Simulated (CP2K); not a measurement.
# B3LYP/6-31G(d) (spherical functions) run of CH5BClN (SMILES CNBCl)

Aim: the vertical ionisation energy of CH5BClN at B3LYP/6-31G* (spherical functions), from 2 runs. 

The results are computed with CP2K 2026.2.

2 further runs of the same task are left out: 1 that didn't finish, 1 set aside as unsound or not needed.

**1. The system as given**

The species is CH5BClN (9 atoms), meant as a singlet with charge 0. SMILES: `CNBCl`. Geometry: relaxed at PBE0-D4/def2-TZVP. This is one conformer, not always the lowest.

Bond lengths: C1–N2 1.445 Å, N2–B3 1.381 Å, B3–Cl4 1.771 Å, C1–H5 1.094 Å, C1–H6 1.094 Å, C1–H7 1.090 Å, N2–H8 1.009 Å, B3–H9 1.192 Å. Some angles: C1–N2–B3 126.0°, N2–B3–Cl4 119.6°, C1–N2–H8 115.0°, B3–N2–H8 119.0°, N2–C1–H5 111.4°, N2–C1–H6 111.4°, N2–C1–H7 109.2°, N2–B3–H9 121.5°, Cl4–B3–H9 118.9°, H5–C1–H6 108.3°.

**2. The energy at B3LYP/6-31G(d) (spherical functions)**

job.inp

```
&force_eval
   method QUICKSTEP
   &dft
      basis_set_file_name ./6_31gs.basis
      potential_file_name POTENTIAL
      charge 0
      multiplicity 1
      &qs
         method GAPW
         eps_default 1.0E-10
      &end qs
      &mgrid
         cutoff 280
         rel_cutoff 50
         ngrids 4
      &end mgrid
      &poisson
         periodic NONE
         poisson_solver MULTIPOLE
      &end poisson
      &scf
         scf_guess ATOMIC
         eps_scf 1.0E-07
         max_scf 100
         added_mos 10
         &diagonalization
            algorithm STANDARD
         &end diagonalization
         &mixing
            method DIRECT_P_MIXING
            alpha 0.4
         &end mixing
      &end scf
      &xc
         &xc_functional
            &hyb_gga_xc_b3lyp
            &end hyb_gga_xc_b3lyp
         &end xc_functional
         &hf
            fraction 0.2
            &screening
               eps_schwarz 1.0E-10
               screen_on_initial_p F
            &end screening
            &interaction_potential
               potential_type COULOMB
            &end interaction_potential
            &memory
               max_memory 1050
            &end memory
         &end hf
      &end xc
      &print
         &moments
            periodic F
            reference COM
            max_moment 1
         &end moments
         &mo ON
            energies T
            occupation_numbers T
            ndigits 6
            &each
               qs_scf 0
            &end each
            add_last NUMERIC
         &end mo
         &lowdin ON
         &end lowdin
         &hirshfeld OFF
         &end hirshfeld
      &end print
   &end dft
   &subsys
      &cell
         abc [angstrom] 9.8 9.7 10.9
         periodic NONE
      &end cell
      &coord
         C      5.484400     5.319900     4.282450
         N      4.566400     4.611800     5.144150
         B      4.713200     4.422600     6.504050
         Cl     3.479000     3.523300     7.400650
         H      5.881300     4.667400     3.499350
         H      5.002200     6.176700     3.803050
         H      6.321000     5.687700     4.875850
         H      3.753800     4.232300     4.681950
         H      5.655900     4.852000     7.094050
      &end coord
      &kind C
         basis_set 6-31Gs
         potential ALL
         lebedev_grid 194
         radial_grid 100
      &end kind
      &kind N
         basis_set 6-31Gs
         potential ALL
         lebedev_grid 194
         radial_grid 100
      &end kind
      &kind B
         basis_set 6-31Gs
         potential ALL
         lebedev_grid 194
         radial_grid 100
      &end kind
      &kind Cl
         basis_set 6-31Gs
         potential ALL
         lebedev_grid 194
         radial_grid 100
      &end kind
      &kind H
         basis_set 6-31Gs
         potential ALL
         lebedev_grid 194
         radial_grid 100
      &end kind
   &end subsys
&end force_eval

&global
   project_name job
   run_type ENERGY
   print_level MEDIUM
&end global
```

The run is started by

```
$ OMP_NUM_THREADS=1 cp2k.psmp -i job.inp -o job.out
```

Output:

```text
CP2K| version string:                                       CP2K version 2026.2
[...]
 GLOBAL| Method name                                                        CP2K
[...]
 GLOBAL| Run type                                                         ENERGY
[...]
 DFT| Spin restricted Kohn-Sham (RKS) calculation                            RKS
 DFT| Multiplicity                                                             1
[...]
 DFT| Charge                                                                   0
[...]
 FUNCTIONAL| HYB_GGA_XC_B3LYP:
[...]
 QS| Method:                                                                GAPW
[...]
 QS| Density cutoff [a.u.]:                                                140.0
[...]
 QS| Relative density cutoff [a.u.]:                                        25.0
[...]
                             - Atoms:                                          9
[...]
                             - Spherical basis functions:                     70
[...]
 Number of electrons:                                                         40
[...]
     1 P_Mix/Diag. 0.40E+00    9.0     0.79223120      -581.5938000760 -5.82E+02
[...]
    15 DIIS/Diag.  0.70E-07    2.9     0.00000004      -580.9934084030  3.41E-13
  *** SCF run converged in    15 steps ***
[...]
  Overlap energy of the core charge distribution:               0.00001614328027
  Self energy of the core charge distribution:               -299.05945736209895
  Core Hamiltonian energy:                                   -283.95258144831223
  Hartree energy:                                              84.67491803500678
  Exchange-correlation energy:                                 -9.04240804847722
  Hartree-Fock Exchange energy:                                -9.01861813222397
[...]
                     Mulliken Population Analysis
 #  Atom  Element  Kind  Atomic population                           Net charge
       1     C        1          6.309338                             -0.309338
       2     N        2          7.470258                             -0.470258
       3     B        3          4.823539                              0.176461
       4     Cl       4         17.206786                             -0.206786
       5     H        5          0.841495                              0.158505
       6     H        5          0.841516                              0.158484
       7     H        5          0.825505                              0.174495
       8     H        5          0.673590                              0.326410
       9     H        5          1.007974                             -0.007974
 # Total charge                             40.000000                  0.000000
[...]
  Dipole moment [Debye]
    X=  0.7740783E+00 Y=  0.1032531E+01 Z= -0.2870453E+01  Total=      3.1471922
 ENERGY| Total FORCE_EVAL ( QS ) energy [hartree]           -580.993408403025001
[...]
```

Wall time 53 s (1 thread of Intel Xeon Platinum 8259CL at 2.50GHz (Skylake/Cascade Lake), shared host); peak memory 0.66 GiB.

**3. The doublet cation, same level**

calc.inp

```
&FORCE_EVAL
  METHOD Quickstep
  &DFT
    BASIS_SET_FILE_NAME ./6_31gs.basis
    POTENTIAL_FILE_NAME POTENTIAL
    CHARGE 1
    MULTIPLICITY 2
    UKS T
    &QS
      METHOD GAPW
      EPS_DEFAULT 1.0E-10
    &END QS
    &MGRID
      CUTOFF 280
      REL_CUTOFF 50
      NGRIDS 4
    &END MGRID
    &POISSON
      PERIODIC NONE
      POISSON_SOLVER MULTIPOLE
    &END POISSON
    &SCF
      SCF_GUESS ATOMIC
      EPS_SCF 1.0E-07
      MAX_SCF 60
      ADDED_MOS 3
      &DIAGONALIZATION
        ALGORITHM STANDARD
      &END DIAGONALIZATION
      &MIXING
        METHOD DIRECT_P_MIXING
        ALPHA 0.4
      &END MIXING
    &END SCF
    &XC
      &XC_FUNCTIONAL
        &HYB_GGA_XC_B3LYP
        &END HYB_GGA_XC_B3LYP
      &END XC_FUNCTIONAL
      &HF
        FRACTION 0.2
        &SCREENING
          EPS_SCHWARZ 1.0E-10
        &END SCREENING
        &MEMORY
          MAX_MEMORY 1050
        &END MEMORY
      &END HF
    &END XC
    &PRINT
      &MOMENTS
        PERIODIC F
        REFERENCE COM
        MAX_MOMENT 1
      &END MOMENTS
      &MO ON
        ENERGIES T
        OCCUPATION_NUMBERS T
        NDIGITS 6
        &EACH
          QS_SCF 0
        &END EACH
        ADD_LAST NUMERIC
      &END MO
      &LOWDIN ON
      &END LOWDIN
      &HIRSHFELD OFF
      &END HIRSHFELD
    &END PRINT
  &END DFT
  &SUBSYS
    &CELL
      ABC 9.8 9.7 10.9
      PERIODIC NONE
    &END CELL
    &COORD
      C      0.510100     0.482100    -0.973400
      N     -0.407900    -0.226000    -0.111700
      B     -0.261100    -0.415200     1.248200
      Cl    -1.495300    -1.314500     2.144800
      H      0.907000    -0.170400    -1.756500
      H      0.027900     1.338900    -1.452800
      H      1.346700     0.849900    -0.380000
      H     -1.220500    -0.605500    -0.573900
      H      0.681600     0.014200     1.838200
    &END COORD
    &TOPOLOGY
      &CENTER_COORDINATES
      &END CENTER_COORDINATES
    &END TOPOLOGY
    &KIND C
      BASIS_SET 6-31Gs
      POTENTIAL ALL
      LEBEDEV_GRID 194
      RADIAL_GRID 100
    &END KIND
    &KIND N
      BASIS_SET 6-31Gs
      POTENTIAL ALL
      LEBEDEV_GRID 194
      RADIAL_GRID 100
    &END KIND
    &KIND B
      BASIS_SET 6-31Gs
      POTENTIAL ALL
      LEBEDEV_GRID 194
      RADIAL_GRID 100
    &END KIND
    &KIND Cl
      BASIS_SET 6-31Gs
      POTENTIAL ALL
      LEBEDEV_GRID 194
      RADIAL_GRID 100
    &END KIND
    &KIND H
      BASIS_SET 6-31Gs
      POTENTIAL ALL
      LEBEDEV_GRID 194
      RADIAL_GRID 100
    &END KIND
  &END SUBSYS
&END FORCE_EVAL

&GLOBAL
  PROJECT_NAME calc
  RUN_TYPE ENERGY
  PRINT_LEVEL MEDIUM
&END GLOBAL
```

The run is started by

```
$ OMP_NUM_THREADS=1 cp2k.psmp -i calc.inp > calc.out 2>&1
```

Output:

```text
CP2K| version string:                                       CP2K version 2026.2
[...]
 GLOBAL| Method name                                                        CP2K
[...]
 GLOBAL| Run type                                                         ENERGY
[...]
 DFT| Spin unrestricted (spin-polarized) Kohn-Sham calculation               UKS
 DFT| Multiplicity                                                             2
[...]
 DFT| Charge                                                                   1
[...]
 FUNCTIONAL| HYB_GGA_XC_B3LYP:
[...]
 QS| Method:                                                                GAPW
[...]
 QS| Density cutoff [a.u.]:                                                140.0
[...]
 QS| Relative density cutoff [a.u.]:                                        25.0
[...]
                             - Atoms:                                          9
[...]
                             - Spherical basis functions:                     70
[...]
 Number of electrons:                                                         20
[...]
     1 P_Mix/Diag. 0.40E+00   11.8     0.39257722      -572.7426873669 -5.73E+02
[...]
    20 DIIS/Diag.  0.11E-06    5.1     0.00000005      -580.6330050630 -1.14E-12
  *** SCF run converged in    20 steps ***
[...]
  Overlap energy of the core charge distribution:               0.00001614328027
  Self energy of the core charge distribution:               -299.05945736209895
  Core Hamiltonian energy:                                   -284.29815062954333
  Hartree energy:                                              85.03547592748031
  Exchange-correlation energy:                                 -8.76050978472688
  Hartree-Fock Exchange energy:                                -8.95024164706219
[...]
  Ideal and single determinant S**2 :                    0.750000       0.760203
[...]
                     Mulliken Population Analysis
 #  Atom  Element  Kind  Atomic population (alpha,beta) Net charge  Spin moment
       1     C        1         3.189831     3.190762    -0.380593    -0.000931
       2     N        2         3.985524     3.314542    -0.300066     0.670983
       3     B        3         2.374711     2.450077     0.175211    -0.075366
       4     Cl       4         8.580657     8.279503     0.139840     0.301154
       5     H        5         0.388981     0.326171     0.284848     0.062810
       6     H        5         0.389056     0.326358     0.284586     0.062698
       7     H        5         0.368754     0.370039     0.261207    -0.001285
       8     H        5         0.279353     0.301289     0.419358    -0.021936
       9     H        5         0.443132     0.441258     0.115610     0.001874
 # Total charge and spin       20.000000    19.000000     1.000000     1.000000
[...]
  Dipole moment [Debye]
    X=  0.1758667E+01 Y=  0.2043430E+01 Z= -0.5037033E+01  Total=      5.7131614
 ENERGY| Total FORCE_EVAL ( QS ) energy [hartree]           -580.633005063005271
[...]
```

Wall time 1.9 min (1 thread of Intel Xeon Platinum 8259CL at 2.50GHz (Skylake/Cascade Lake), shared host); peak memory 0.79 GiB.

**4. Outcome**

At B3LYP/6-31G* (spherical functions):

| quantity | value |
| --- | --- |
| singlet CH5BClN: total energy | -580.99341 Eh |
| singlet CH5BClN: dipole moment | 3.15 D |
| singlet CH5BClN: HOMO energy | -7.35 eV |
| singlet CH5BClN: LUMO energy | 0.53 eV |
| singlet CH5BClN: HOMO–LUMO gap | 7.88 eV |
| doublet cation: total energy | -580.63301 Eh |
| doublet cation: HOMO energy (highest over α and β) | -14.28 eV |
| doublet cation: LUMO energy (lowest over α and β) | -12.26 eV |
| doublet cation: ⟨S²⟩ | 0.760 |
| vertical ionisation energy (to the doublet cation) | 9.807 eV |

In words: The vertical ionisation energy comes to 9.81 eV (226 kcal/mol). −ε(HOMO) before ionisation, 7.35 eV, is 2.45 eV below this ionisation energy.
